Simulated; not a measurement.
What does this script print? It uses an electronic-structure code, Python API.

The script reads `c2h6clgen.xyz`:
```text
11

C    -1.72280    0.13640   -0.19630
C    -0.91270   -0.55730    0.49110
Ge    0.89880   -0.01880    0.64540
N     1.78730    0.07770   -1.03490
Cl    1.03920    1.91740    1.58700
H    -1.45240    1.11230   -0.69830
H    -2.78000   -0.12860   -0.29110
H    -1.20320   -1.44960    0.96940
H     1.69460   -1.04110    1.56690
H     1.56810   -0.86370   -1.45530
H     1.14840    0.75820   -1.56320
```

Script `run_ip.py`:
```python
"""Removing and adding an electron on C2H6ClGeN at fixed geometry."""

import dft as az


def energy_of(molecule, charge=0, unpaired=0):
    calc = molecule.calculation().basis(gaussian="def2-SVPD").functional("B3LYP", dispersion="d3bj")
    if charge:
        calc = calc.charge(charge)
    if unpaired:
        calc = calc.spin("collinear", total=unpaired)
    return calc.run(threads=1).report["free_energy_ev"]

molecule = az.Crystal.molecule_from_extxyz("c2h6clgen.xyz")

# total-energy differences at one geometry
parent = energy_of(molecule, 0, 0)
cation = energy_of(molecule, 1, 1)
print(f"E(N)   = {parent:.5f} eV")
print(f"E(N-1) = {cation:.5f} eV  (1 unpaired)")
print(f"vertical ionisation energy {cation - parent:.3f} eV")
anion = energy_of(molecule, -1, 1)
print(f"E(N+1) = {anion:.5f} eV  (1 unpaired)")
print(f"vertical electron affinity {parent - anion:.3f} eV" + ("" if anion < parent else " (unbound in this basis)"))
print(f"fundamental gap IP - EA = {cation + anion - 2 * parent:.3f} eV")
```

```console
$ python run_ip.py
E(N)   = -72692.02241 eV
E(N-1) = -72682.22124 eV  (1 unpaired)
vertical ionisation energy 9.801 eV
E(N+1) = -72691.38842 eV  (1 unpaired)
vertical electron affinity -0.634 eV (unbound in this basis)
fundamental gap IP - EA = 10.435 eV
```

At this unrelaxed geometry removing an electron costs 9.80 eV and an added one is unbound in this basis (by 0.63 eV).

Notes:
- Total energies depend on the basis set; only differences at equal settings carry meaning.
- The geometry is a force-field or estimated start, not a minimum of this method, and the basis set is short of its limit. All parts are taken at fixed geometry, without zero-point energy. At an unrelaxed start these energies can be a whole eV from those at the minimum, and a small affinity can change sign.
- b3lyp holds the VWN-RPA fit, as in Gaussian; the form of ORCA and Turbomole is b3lyp5.
- A negative electron affinity means that the anion is unbound here; its size hangs on the basis and tends to about zero as the basis grows, and so does its part in any gap built on it.
- Run time: 110 s on 1 thread of Arm Neoverse V2, with other jobs on the host, peak memory 0.81 GiB.
